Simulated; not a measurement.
# HgO: the cost of one run

Method: DFT PBE, scalar-relativistic, plane waves, PAW.

2 further runs of the same task are left out: 1 that didn't finish, 1 set aside as unsound or not needed.

### Step 1. The structure to begin with

It takes space group P6_3/mmc (No. 194, hexagonal). The conventional cell has a = 4.708 Å, b = 4.708 Å, c = 4.322 Å, α = 90.00°, β = 90.00°, γ = 120.00°. Hg (site symmetry -6m2) has 2 Hg at 2.16 Å and 3 O at 2.72 Å as nearest neighbours. O (site symmetry -6m2) has 3 Hg at 2.72 Å as nearest neighbours.

Coordinates:

```
CELL_PARAMETERS angstrom
4.70773 0.00000 0.00000
-2.35386 4.07701 0.00000
0.00000 0.00000 4.32160
ATOMIC_POSITIONS crystal
Hg 0.00000 0.00000 0.25000
Hg 0.00000 0.00000 0.75000
O 0.33333 0.66667 0.75000
O 0.66667 0.33333 0.25000
```

A structure generator made this guess: random cell by space group and Wyckoff sites (P6_3/mmc, No. 194). Lengths come from tabulated atomic sizes and are only a guess.

### Step 2. The guess as it stands, on a coarse mesh

Contents of input.yaml:

```yaml
crystal:
  lattice:
    - [4.7077295, 0.0, 0.0]
    - [-2.35386475, 4.07701334, 0.0]
    - [0.0, 0.0, 4.3215956]
  atoms:
    - { symbol: Hg, position: [0.0, 0.0, 0.25] }
    - { symbol: Hg, position: [0.0, 0.0, 0.75] }
    - { symbol: O, position: [0.33333333, 0.66666667, 0.75] }
    - { symbol: O, position: [0.66666667, 0.33333333, 0.25] }
basis:
  ecutwfc: 420
kpoints:
  mp_grid: { grid: [6, 6, 4] }
hamiltonian:
  xc: pbe
scf:
  occupations: { method: gaussian, width: 0.1 }
  lower_state_search: "off"
output:
  forces: true
  stress: true
  eigenvalues: true
```

Launch:

```
$ dft run input.yaml --threads 1 --pin off --max-ram 2048MiB --backend cpu --events-out ev --progress --plain --runs-dir out
```

Q: Estimate wall time and peak memory on 1 thread of Arm Neoverse N1, shared host.

About 5.3 s, with a peak of 0.34 GiB.
